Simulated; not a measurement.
# Monolayer MoS2 (1H type, a generated structure) with one S vacancy in a 2 × 2 cell: relaxation and tunnelling images, part 2 of 3

The task: relax monolayer MoS2 (1H type, a generated structure) with one S vacancy in a 2 × 2 cell and compute the vacuum tail of its states by energy, as an STM tip samples it.

DFT PBE+D3(BJ), scalar-relativistic, plane waves, PAW. The steps go on from the part before.

## Step 4: Relaxing the atoms

File input.yaml:

```yaml
crystal:
  lattice:
    - [6.3073371588, 0.0, 0.0]
    - [-3.1536685794, 5.4623142098, 0.0]
    - [0.0, 0.0, 23.1346215483]
  atoms:
    - { symbol: Mo, position: [0.0, 0.0, 0.5000000002], spin: 0.5 }
    - { symbol: Mo, position: [0.0, 0.5, 0.5000000002], spin: 0.5 }
    - { symbol: Mo, position: [0.5, 0.0, 0.5000000002] }
    - { symbol: Mo, position: [0.5, 0.5, 0.5000000002], spin: 0.5 }
    - { symbol: S, position: [0.1666666667, 0.8333333333, 0.5677474136] }
    - { symbol: S, position: [0.6666666667, 0.3333333333, 0.5677474136] }
    - { symbol: S, position: [0.6666666667, 0.8333333333, 0.5677474136] }
    - { symbol: S, position: [0.1666666667, 0.3333333333, 0.4322525864] }
    - { symbol: S, position: [0.1666666667, 0.8333333333, 0.4322525864] }
    - { symbol: S, position: [0.6666666667, 0.3333333333, 0.4322525864] }
    - { symbol: S, position: [0.6666666667, 0.8333333333, 0.4322525864] }
basis:
  ecutwfc: 420.0
  fft_grid_basis: typed
kpoints:
  mp_grid: { grid: [6, 6, 1] }
hamiltonian:
  xc: pbe
  dispersion: d3bj
  pseudopotentials: { kind: paw }
scf:
  occupations: { method: gaussian, width: 0.05 }
output:
  forces: true
  eigenvalues: true
  populations: true
efield:
  axis: 3
  dipole_correction: true
  ramp_width: 0.04
magnetization:
  spin_polarized: true
relax:
  adjacent_minimum: "off"
  f_tol: 0.04
  max_steps: 40
```

On the command line:

```console
> dft run input.yaml --threads 4 --pin off --max-ram 8847MiB --backend cpu --events-out ev --progress --plain --runs-dir out
```

The log of the run:

```text
Warning: RAYON_NUM_THREADS=4 ignored (pool sized by the plan → 4); use --threads N
Engine: dft, aarch64-unknown-linux-gnu
Pseudopotentials: kind: paw
Pseudopotential: Mo, paw, valence charge 14, recommended cutoff 420 eV (normal), Mo.paw
Pseudopotential: S, paw, valence charge 6, recommended cutoff 420 eV (normal), S.paw
Functional definition: PBE
  parameter kappa = 0.804
  parameter beta = 0.06672455060314922
  exchange = pbe_x(kappa = kappa, mu = beta*pi^2/3)
  correlation = pbe_c(beta = beta)
Crystal: 11 atoms, lattice volume = 797.049 Å³
Basis set: ecut = 420 eV, 15569 PW (Γ), exchange–correlation on 90×90×320 points (8 copies of the dense FFT grid, shifted against one another)
Bands: 61, of which v1, the nominal top of the filled ones, is band 49 counted from 1 (48 counted from 0)
Symmetry: 6 space group operations
k-points: 7 of 36 (time reversal used)
Non-local potential: Mo, projectors of the file, l = 0: 3, l = 1: 2, l = 2: 2, l = 3: 1
Non-local potential: S, projectors of the file, l = 0: 2, l = 1: 2, l = 2: 2
PAW form: soft (Blöchl's): semilocal exchange-correlation on the pseudo side does not see the compensation charge
PAW one-centre angular grid: Mo, 590 points (default); XC on 64 Gauss nodes
PAW one-centre angular grid: S, 110 points (default); XC on 64 Gauss nodes
Initial density: superposition of atomic densities (neutral atoms: chi_scale 0, normalization atom)
Starting moments: Σ|m| = 1.5 μB on 3 of 11 sites
Initial wavefunctions: pseudopotential atomic-orbital guess
Functional: x = pbe(κ = 0.804, μ = 0.2195149727645171), c = pbe(β = 0.06672455060314922)
SCF iter   1: F=—  HF=-26154.398587 eV  |F-HF|=—  |Δ(HF+E_count)|=         —  Δρ=2.23e-2 (↑2.23e-2 ↓1.91e-2)  dr2=1.99e1  dr2_m=7.80e-2  M=0.121 μB ∫|m|=0.832 μB  β_m=0.33  ethr=3.10e-3  p=-0.000 e·Å  D=-4.80e-10 V/Å  ΔV_dip=0.00 eV  dr2_dipole=2.32e-2  V_vac-E_F(+/−)=5.86/5.86 eV  ⟨swp⟩=8.0  Hψ=4003  notcnv=0
Mixer restart at iter 1: flushing history
efield: sawtooth ramp at fractional position 0.9800 (placed from the atoms, in the widest stretch of the axis that holds none; the zero of the levels goes with the place), width 0.0400; the density the first Hamiltonian is built on has a dipole p = -0.000 e·Å; the dipole correction subtracts the counter field D = -4.80e-10 V/Å, which shifts the + side's vacuum level by +0.00 eV against the − side's; the planar-averaged density in the ramp window peaks in size at 1.8e-6 e/Å³
preconditioner: auto → Resta (q_TF=auto, 1.924 Å⁻¹)  ε∞=2.8  [insulator: Δε(μ)=0.069 eV  Ē_g=8.072 eV  σ=0.050 eV  W_gap=0.60  n_scr=80 (ndim 8)  ℏωp=10.7 eV  f_vac=0.702  D(μ)=3.21/eV (n_scr^D=6)  ε∞_Penn≈2.8  vacuum switching on, ρ_ref=4.7e-3 e/Å³]
spin=Collinear: Resta preconditioning applied to the charge; magnetization (m = ρ↑ − ρ↓) channel mixes plain (no charge-response kernel on spin).
SCF iter   2: F=—  HF=-26150.678071 eV  |F-HF|=—  |Δ(HF+E_count)|=    3.72e0  Δρ=1.03e-2 (↑1.03e-2 ↓8.67e-3)  dr2=3.93e0  dr2_m=4.03e-2  M=0.064 μB ∫|m|=0.763 μB  β_m=0.32  ethr=3.10e-3  p=0.049 e·Å  D=1.11e-2 V/Å  ΔV_dip=-0.26 eV  dr2_dipole=1.43e-2  V_vac-E_F(+/−)=5.95/6.20 eV  ⟨swp⟩=3.0  Hψ=1835  notcnv=0  defer=87  κ⁻¹=1.0e0(r=1)
density mixer auto → broyden: gapped, with many states about μ (density of states about μ 0.46 of a free-electron gas's, 80 screened modes)
SCF iter   3: F=—  HF=-26149.928259 eV  |F-HF|=—  |Δ(HF+E_count)|=   7.50e-1  Δρ=6.70e-3 (↑6.70e-3 ↓5.88e-3)  dr2=1.12e0  dr2_m=2.44e-2  M=0.020 μB ∫|m|=0.648 μB  β_m=0.30  ethr=3.10e-3  p=0.012 e·Å  D=2.66e-3 V/Å  ΔV_dip=-0.06 eV  dr2_dipole=4.42e-5  V_vac-E_F(+/−)=5.78/5.84 eV  ⟨swp⟩=3.3  Hψ=1396  notcnv=0  defer=80  κ⁻¹=1.1e-1(r=2)
SCF iter   4: F=—  HF=-26149.677156 eV  |F-HF|=—  |Δ(HF+E_count)|=   2.51e-1  Δρ=3.61e-3 (↑3.61e-3 ↓3.47e-3)  dr2=2.91e-1  dr2_m=1.15e-2  M=0.003 μB ∫|m|=0.516 μB  β_m=0.30  ethr=1.14e-3  p=0.010 e·Å  D=2.36e-3 V/Å  ΔV_dip=-0.05 eV  dr2_dipole=8.31e-5  V_vac-E_F(+/−)=5.57/5.63 eV  ⟨swp⟩=2.6  Hψ=1326  notcnv=0  defer=77  κ⁻¹=8.9e-3(r=3)
SCF iter   5: F=—  HF=-26149.690864 eV  |F-HF|=—  |Δ(HF+E_count)|=         —  Δρ=1.59e-3 (↑1.59e-3 ↓1.55e-3)  dr2=3.36e-2  dr2_m=8.14e-3  M=0.000 μB ∫|m|=0.180 μB  β_m=0.30  ethr=2.97e-4  p=0.007 e·Å  D=1.69e-3 V/Å  ΔV_dip=-0.04 eV  dr2_dipole=6.44e-6  V_vac-E_F(+/−)=5.29/5.33 eV  ⟨swp⟩=2.4  Hψ=1351  notcnv=0  defer=76  κ⁻¹=8.9e-3(r=3)
SCF iter   6: F=—  HF=-26149.688911 eV  |F-HF|=—  |Δ(HF+E_count)|=   1.95e-3  Δρ=1.06e-3 (↑1.06e-3 ↓1.06e-3)  dr2=1.18e-2  dr2_m=4.41e-3  M=0.000 μB ∫|m|=0.145 μB  β_m=0.30  ethr=3.43e-5  p=0.006 e·Å  D=1.33e-3 V/Å  ΔV_dip=-0.03 eV  dr2_dipole=1.50e-5  V_vac-E_F(+/−)=5.27/5.30 eV  ⟨swp⟩=2.3  Hψ=1219  notcnv=0  defer=76  κ⁻¹=2.7e-4(r=4)
SCF iter   7: F=—  HF=-26149.689165 eV  |F-HF|=—  |Δ(HF+E_count)|=   2.54e-4  Δρ=3.66e-4 (↑3.49e-4 ↓3.66e-4)  dr2=1.42e-3  dr2_m=7.53e-4  M=0.000 μB ∫|m|=0.074 μB  β_m=0.30  ethr=1.21e-5  p=0.009 e·Å  D=2.06e-3 V/Å  ΔV_dip=-0.05 eV  dr2_dipole=3.96e-5  V_vac-E_F(+/−)=5.20/5.25 eV  ⟨swp⟩=2.6  Hψ=1456  notcnv=0  defer=76  κ⁻¹=1.1e-4(r=5)
SCF iter   8: F=—  HF=-26149.689409 eV  |F-HF|=—  |Δ(HF+E_count)|=   2.44e-4  Δρ=2.33e-4 (↑2.33e-4 ↓2.22e-4)  dr2=3.56e-4  dr2_m=2.48e-4  M=0.000 μB ∫|m|=0.048 μB  β_m=0.30  ethr=1.45e-6  p=0.008 e·Å  D=1.71e-3 V/Å  ΔV_dip=-0.04 eV  dr2_dipole=2.10e-6  V_vac-E_F(+/−)=5.19/5.23 eV  ⟨swp⟩=2.0  Hψ=1160  notcnv=0  defer=76  κ⁻¹=3.9e-6(r=6)
SCF iter   9: F=—  HF=-26149.689729 eV  |F-HF|=—  |Δ(HF+E_count)|=   3.20e-4  Δρ=7.45e-5 (↑7.45e-5 ↓6.45e-5)  dr2=1.89e-4  dr2_m=1.95e-5  M=0.000 μB ∫|m|=0.014 μB  β_m=0.34  ethr=3.63e-7  p=0.009 e·Å  D=1.96e-3 V/Å  ΔV_dip=-0.05 eV  dr2_dipole=1.78e-6  V_vac-E_F(+/−)=5.17/5.21 eV  ⟨swp⟩=2.5  Hψ=1629  notcnv=0  defer=76  κ⁻¹=4.1e-7(r=7)
SCF iter  10: F=—  HF=-26149.689726 eV  |F-HF|=—  |Δ(HF+E_count)|=   2.75e-6  Δρ=3.86e-5 (↑2.72e-5 ↓3.86e-5)  dr2=5.13e-5  dr2_m=3.01e-6  M=0.000 μB ∫|m|=0.006 μB  β_m=0.30  ethr=1.93e-7  p=0.008 e·Å  D=1.89e-3 V/Å  ΔV_dip=-0.04 eV  dr2_dipole=2.98e-7  V_vac-E_F(+/−)=5.16/5.20 eV  ⟨swp⟩=2.0  Hψ=1222  notcnv=0  defer=76  κ⁻¹=2.5e-7(r=8)
SCF iter  11: F=—  HF=-26149.689727 eV  |F-HF|=—  |Δ(HF+E_count)|=   7.56e-7  Δρ=2.08e-5 (↑2.08e-5 ↓1.08e-5)  dr2=6.88e-6  dr2_m=1.13e-6  M=0.000 μB ∫|m|=0.004 μB  β_m=0.31  ethr=5.23e-8  p=0.008 e·Å  D=1.91e-3 V/Å  ΔV_dip=-0.04 eV  dr2_dipole=1.59e-9  V_vac-E_F(+/−)=5.16/5.21 eV  ⟨swp⟩=2.3  Hψ=1210  notcnv=0  defer=76  κ⁻¹=5.2e-7(r=8)
SCF iter  12: F=—  HF=-26149.689727 eV  |F-HF|=—  |Δ(HF+E_count)|=   3.31e-7  Δρ=8.49e-6 (↑8.21e-6 ↓8.49e-6)  dr2=4.20e-7  dr2_m=4.08e-7  M=0.000 μB ∫|m|=0.002 μB  β_m=0.30  ethr=7.02e-9  p=0.008 e·Å  D=1.91e-3 V/Å  ΔV_dip=-0.04 eV  dr2_dipole=1.78e-9  V_vac-E_F(+/−)=5.16/5.21 eV  ⟨swp⟩=2.3  Hψ=1360  notcnv=0  defer=76  κ⁻¹=5.6e-7(r=8)
SCF iter  13: F=—  HF=-26149.689728 eV  |F-HF|=—  |Δ(HF+E_count)|=   4.80e-7  Δρ=5.14e-6 (↑5.14e-6 ↓4.15e-6)  dr2=1.52e-7  dr2_m=1.35e-7  M=0.000 μB ∫|m|=0.001 μB  β_m=0.30  ethr=4.29e-10  p=0.008 e·Å  D=1.92e-3 V/Å  ΔV_dip=-0.04 eV  dr2_dipole=2.86e-9  V_vac-E_F(+/−)=5.16/5.21 eV  ⟨swp⟩=2.0  Hψ=1501  notcnv=0  defer=76  κ⁻¹=5.0e-6(r=8)
SCF iter  14: F=-26149.689728 eV  HF=-26149.689728 eV  |F-HF|=4.28e-8  |Δ(HF+E_count)|=   2.27e-7  Δρ=2.30e-6 (↑1.86e-6 ↓2.30e-6)  dr2=9.12e-8  dr2_m=1.97e-8  M=0.000 μB ∫|m|=0.000 μB  ethr=1.55e-10  p=0.008 e·Å  D=1.92e-3 V/Å  ΔV_dip=-0.04 eV  dr2_dipole=4.75e-10  V_vac-E_F(+/−)=5.16/5.21 eV  ⟨swp⟩=10.7  Hψ=3970  notcnv=0
WARN: the starting moments were not kept: the SCF closed with an absolute magnetisation of 3.9e-4 μB, where they sum to 1.5 μB in size (3 sites). That is at most 0.1 of that sum. Measured as dr2_m measures the in/out step, that magnetisation stands 1.1e-8 eV from none, at or under the dr2_threshold of 4.0e-5 eV: it is no larger than a step whose dr2_m would equal this threshold. The system may hold no moment; this SCF shows only that its start led to no more than that. To try another start: raise the starting moments (crystal.atoms[].spin, magnetization.per_species, magnetization.initial_magnetization, or on a non-collinear deck that types none of these the spinor_matrix: blocks that start its atoms; where the total moment is fixed, keep their sum and leave initial_magnetization as it is; typed ones take the place of any that the run laid by itself, positive ones on a crystal's lanthanoids without a Hubbard term where scf.initial_density.shell_occupations: [] is typed) or, if the notice of its spin-set hold's release reads "site moments contracting" or "site moments show no strong build", lengthen the hold (scf.mixing.spin_hold: { on: { confirm: 4 } }). Each may lead to a state that holds a moment. A second SCF, from the converged charge density, with the starting moments and any scf.initial_density.shell_occupations laid on it anew, would have followed, and was not run: the deck does not ask for one (magnetization.retry_lost_moments is false, the default). To let it run, set magnetization.retry_lost_moments: true and run the deck again, where that key's refused combinations let it; where memory then withholds it, that run's warning says so.
SCF 1 converged in 14 iterations: F = -26149.689728 eV  dr2 = 9.12e-8
relax step   1: F+E_penalty+E_count = -26149.68972810 eV  Δ(F+E_penalty+E_count) = +0.000e0 eV  max|allowed force component| = 6.050e-1 eV/Å  Δτ_max = 0.0000 Å  (14 SCF iters, dr2 threshold 4.00e-5 eV, accepted)
[... 21 lines left out ...]
relax step   2: F+E_penalty+E_count = -26149.70742723 eV  Δ(F+E_penalty+E_count) = -1.770e-2 eV  max|allowed force component| = 5.241e-1 eV/Å  Δτ_max = 0.0630 Å  (9 SCF iters, dr2 threshold 2.29e-5 eV, accepted)
[... 15 lines left out ...]
relax step   3: F+E_penalty+E_count = -26149.74477012 eV  Δ(F+E_penalty+E_count) = -3.734e-2 eV  max|allowed force component| = 6.453e-2 eV/Å  Δτ_max = 0.0318 Å  (8 SCF iters, dr2 threshold 1.72e-5 eV, accepted)
[... 14 lines left out ...]
relax step   4: F+E_penalty+E_count = -26149.74503992 eV  Δ(F+E_penalty+E_count) = -2.698e-4 eV  max|allowed force component| = 2.190e-2 eV/Å  Δτ_max = 0.0024 Å  (8 SCF iters, accepted)
SCF converged after 8 iterations
Stability not checked: this state was not tested for a lower state beside it, because the mixer in use, unlike msr1, does not test its closes by its own steps (another_mixer; see scf.mixing.algorithm and scf.lower_state_search)
Magnetization: -0.0000 μB (49.0000 up, 49.0000 down)
Absolute magnetization: 0.0000 μB (∫|ρ↑−ρ↓|, with the PAW one-centre terms)
Spin contamination: 0.0000 ħ² per cell (⟨S²⟩ above its minimum at these occupations)
Per-site moments (μB) at R_I (Å): [(-1.9641982917301677e-7, 0.9784925199826316), (-1.9641982901584772e-7, 0.9784925199826316), (1.7546831282410972e-6, 0.9870443943618039), (-1.9641982899057625e-7, 0.9784925199826316), (-6.288356643627786e-8, 0.9870443943618039), (-6.288356636532372e-8, 0.9870443943618039), (-6.288356643629076e-8, 0.987044394361804), (1.0417809800656988e-7, 0.9784925199826316), (-1.3622061289020802e-7, 0.9876032947300383), (-1.3622061286213995e-7, 0.987603294730038), (-1.3622061290820687e-7, 0.9876032947300383)]
Free energy (F): -26149.745040 eV
Harris-Foulkes:  -26149.745040 eV  (|F-HF|=2.41e-9)
Internal energy: -26149.745040 eV  (E = F + TS)
E sigma→0 (E₀):  -26149.745040 eV
Fermi energy:    -1.123541 eV
Dipole field:    D = 0.001088 V/Å  (p = 0.004794 e·Å, saw-weighted, corrected)
Work function:   Φ+ = 5.1790 eV   Φ− = 5.2042 eV
Levels:          The Fermi level and band energies are counted from a zero that moves with the ramp; work functions are not
--- Per-component energies (eV) ---
  E_band       = -1823.087995
  E_kinetic    = 2510.098050
  E_local      = -72192.507531  (includes V_loc(G=0)·N_el)
  E_nonlocal   = 768.846721
  E_hartree    = 34612.991219
  E_xc         = -1412.818561
  E_vxc        = -1526.903337  (∫ρ·V_xc dr)
  E_paw        = -17005.970817  (= ΣΔE_a)
  E_vpaw       = -608.616171  (= ΣTr[D̂ρ^β])
  E_aug_tail   = 0.000159  (compensation charges beyond the density's cutoff)
  E_efield     = 0.000003  (sawtooth field / dipole correction)
  E_vefield    = 0.010357  (∫n·V_field dr)
  E_ewald      = 26572.901170
  E_disp       = -3.285453  (pairwise vdW)
  E_smearing   = -0.000000  (= −TS)
  E_closure    = -0.000000  (closes the sum)
  Σ components = -26149.745040   (vs F -26149.745040, Δ=0.00e0)
--- Forces (eV/Å), atoms counted from 1 ---
  atom   1  Mo    -0.00000000     0.00507169    -0.00825860
  atom   2  Mo     0.00439221    -0.00253584    -0.00825860
  atom   3  Mo     0.00000000    -0.00000000     0.02189992
  atom   4  Mo    -0.00439221    -0.00253584    -0.00825860
  atom   5  S      0.00189675     0.00109509    -0.00169544
  atom   6  S      0.00000000    -0.00219017    -0.00169544
  atom   7  S     -0.00189675     0.00109509    -0.00169544
  atom   8  S      0.00000000    -0.00000000     0.01616913
  atom   9  S     -0.00259052    -0.00149564    -0.00273493
  atom  10  S     -0.00000000     0.00299128    -0.00273493
  atom  11  S      0.00259052    -0.00149564    -0.00273493
  max |Σ_I F_I| component: 2.15e-6 eV/Å
--- Band table (eV; the first three rows and the last of 14) ---
  k-point 0 ↑: bands = ["-62.7010", "-62.5831", "-62.5550", "-62.5550", "-37.0255", "-37.0255", "-36.8081", "-36.7818", "-36.7052", "-36.6909", "-36.6824", "-36.6824", "-36.6484", "-36.6484", "-36.4455", "-36.4455", "-15.8200", "-14.5629", "-14.1002", "-14.1002", "-13.9442", "-13.8734", "-13.8734", "-7.7465", "-7.3726", "-7.3726", "-7.3069", "-6.6984", "-6.2178", "-6.2178", "-5.7871", "-5.7871", "-5.3446", "-4.9385", "-4.6242", "-4.6242", "-4.0682", "-4.0682", "-3.8341", "-3.6389", "-3.6389", "-3.0806", "-3.0806", "-2.7723", "-2.6708", "-2.3313", "-2.3313", "-1.9324", "-1.3070", "-0.4090", "-0.4090", "0.5883", "0.5883", "0.6917", "1.0621", "1.1250", "1.1250", "1.2026", "1.2026", "2.1088", "2.1088"]
[... 3 lines left out ...]
--- Relaxed structure (4 steps of the walk, 4 accepted, 0 SCFs on fresh bases) ---
  F+E_penalty+E_count = -26149.74503992 eV   max|allowed force component| = 2.190e-2 eV/Å
  atoms:
    - { symbol: Mo, position: [0.0025748734158455547, 0.005149746831691215, 0.4999024307476913] }
    - { symbol: Mo, position: [0.0025748734158455577, 0.4974251265841544, 0.4999024307476913] }
    - { symbol: Mo, position: [0.5, 2.3061183861340196e-17, 0.4997198043933773] }
    - { symbol: Mo, position: [0.4948502531683088, 0.4974251265841544, 0.4999024307476913] }
    - { symbol: S, position: [0.16895888475129195, 0.8344794423756459, 0.5674592965541924] }
    - { symbol: S, position: [0.665520557624354, 0.33104111524870805, 0.5674592965541924] }
    - { symbol: S, position: [0.6655205576243539, 0.8344794423756459, 0.5674592965541924] }
    - { symbol: S, position: [0.1666666666666666, 0.33333333333333337, 0.43275274411126347] }
    - { symbol: S, position: [0.16021872061690867, 0.8301093603084544, 0.43256495226323627] }
    - { symbol: S, position: [0.6698906396915457, 0.3397812793830914, 0.43256495226323627] }
    - { symbol: S, position: [0.6698906396915457, 0.8301093603084544, 0.43256495226323627] }
--- Löwdin populations: 11 sites ---
  site symbol       q [e]    m [muB]
     0     Mo     13.7005    -0.0000
     1     Mo     13.7005    -0.0000
     2     Mo     13.7004     0.0000
     3     Mo     13.7005    -0.0000
     4      S      6.0769    -0.0000
     5      S      6.0769    -0.0000
     6      S      6.0769    -0.0000
     7      S      6.0461     0.0000
     8      S      6.0387    -0.0000
     9      S      6.0387    -0.0000
    10      S      6.0387    -0.0000
  spilling = 0.008215 (of n_electrons = 98.000000)
```

Wall time 91 s (4 threads of Arm Neoverse V1, shared host); peak memory 1.7 GiB.

The steps of the relaxation:

| step | energy from step 1 (eV/cell) | largest force component (eV/Å) |
| --- | --- | --- |
| 1 | 0.0000 | 0.6050 |
| 2 | -0.0177 | 0.5241 |
| 3 | -0.0550 | 0.0645 |
| 4 | -0.0553 | 0.0219 |

Step 1 is the start.

Read from this run: gap on the mesh 0.38 eV (a mesh can miss band crossings, so it may be none).

## Step 5: Densities by energy window

The windows are in eV from the zero of bias; a denser mesh resolves them.

File input.yaml:

```yaml
crystal:
  lattice:
    - [6.3073371588, 0.0, 0.0]
    - [-3.1536685794, 5.4623142098, 0.0]
    - [0.0, 0.0, 23.1346215483]
  atoms:
    - { symbol: Mo, position: [0.0025748734, 0.0051497468, 0.4999024307] }
    - { symbol: Mo, position: [0.0025748734, 0.4974251266, 0.4999024307] }
    - { symbol: Mo, position: [0.5, 0.0, 0.4997198044] }
    - { symbol: Mo, position: [0.4948502532, 0.4974251266, 0.4999024307] }
    - { symbol: S, position: [0.1689588848, 0.8344794424, 0.5674592966] }
    - { symbol: S, position: [0.6655205576, 0.3310411152, 0.5674592966] }
    - { symbol: S, position: [0.6655205576, 0.8344794424, 0.5674592966] }
    - { symbol: S, position: [0.1666666667, 0.3333333333, 0.4327527441] }
    - { symbol: S, position: [0.1602187206, 0.8301093603, 0.4325649523] }
    - { symbol: S, position: [0.6698906397, 0.3397812794, 0.4325649523] }
    - { symbol: S, position: [0.6698906397, 0.8301093603, 0.4325649523] }
basis:
  ecutwfc: 420.0
  fft_grid_basis: typed
kpoints:
  mp_grid: { grid: [12, 12, 1] }
hamiltonian:
  xc: pbe
  dispersion: d3bj
  pseudopotentials: { kind: paw }
scf:
  occupations: { method: gaussian, width: 0.05 }
output:
  forces: true
  eigenvalues: true
  band_densities:
    - { e_range: [-2.2, -1.4] }
    - { e_range: [-1.4, -0.8] }
    - { e_range: [-0.8, -0.45] }
    - { e_range: [-0.45, 0.0] }
    - { e_range: [0.0, 0.45] }
    - { e_range: [0.45, 0.8] }
    - { e_range: [0.8, 1.4] }
    - { e_range: [1.4, 2.0] }
  band_residual_tolerance: 1.0e-05
  write_potential: true
  elf: true
  write_density: true
  volumetric_format: npy
efield:
  axis: 3
  dipole_correction: true
  ramp_width: 0.04
checkpoint:
  read: start.run
  write: ck
  compress: false
  write_wavefunctions: false
  write_every: 100000
```

On the command line:

```console
> dft run input.yaml --threads 4 --pin off --max-ram 8847MiB --backend cpu --events-out ev --progress --plain --runs-dir out
```

The log of the run, shortened:

```text
Warning: checkpoint.read: spin treatment differs: saved collinear, current unpolarized; the saved charge density seeds this run and the saved magnetisation is not carried: this deck is unpolarised; the saved density holds an absolute magnetisation of 2.1e-5 μB; saved orbitals and DFT+U [...]
Warning: RAYON_NUM_THREADS=4 ignored (pool sized by the plan → 4); use --threads N
[...]
[... 3 set-up lines as earlier in the session ...]
[...]
  e_range: [-2.2, -1.4]                         6.597222             3.4e-9           0
  e_range: [-1.4, -0.8]                         4.263889             3.0e-9           0
  e_range: [-0.8, -0.45]                        1.486111             3.1e-9           0
  e_range: [-0.45, 0]                           0.513889             2.6e-9           0
  e_range: [0, 0.45]                            1.569444             2.2e-6           0
  e_range: [0.45, 0.8]                          0.944444             2.4e-6           0
  e_range: [0.8, 1.4]                           2.291667             3.4e-6           0
  e_range: [1.4, 2]                             7.458333             2.5e-6           0
```

Wall time 62 s (4 threads of Arm Neoverse V1, shared host); peak memory 2 GiB.

Read from this run: gap on the mesh 0.38 eV (a mesh can miss band crossings, so it may be none).

band_densities.tsv:

```
# window	n_electrons	max_residual_ev	n_cut_levels
# fermi_ev = -1.125301
# range_zeros_ev = -1.125301
# range_zeros_ev: from where a range's energies are measured, in spin up and in spin down where the run solves two channels
e_range_-2.2_-1.4	6.597222	3.435e-9	0
e_range_-1.4_-0.8	4.263889	2.963e-9	0
e_range_-0.8_-0.45	1.486111	3.099e-9	0
e_range_-0.45_0	0.513889	2.609e-9	0
e_range_0_0.45	1.569444	2.203e-6	0
e_range_0.45_0.8	0.944444	2.380e-6	0
e_range_0.8_1.4	2.291667	3.439e-6	0
e_range_1.4_2	7.458333	2.543e-6	0
```

[end of part 2 of 3]
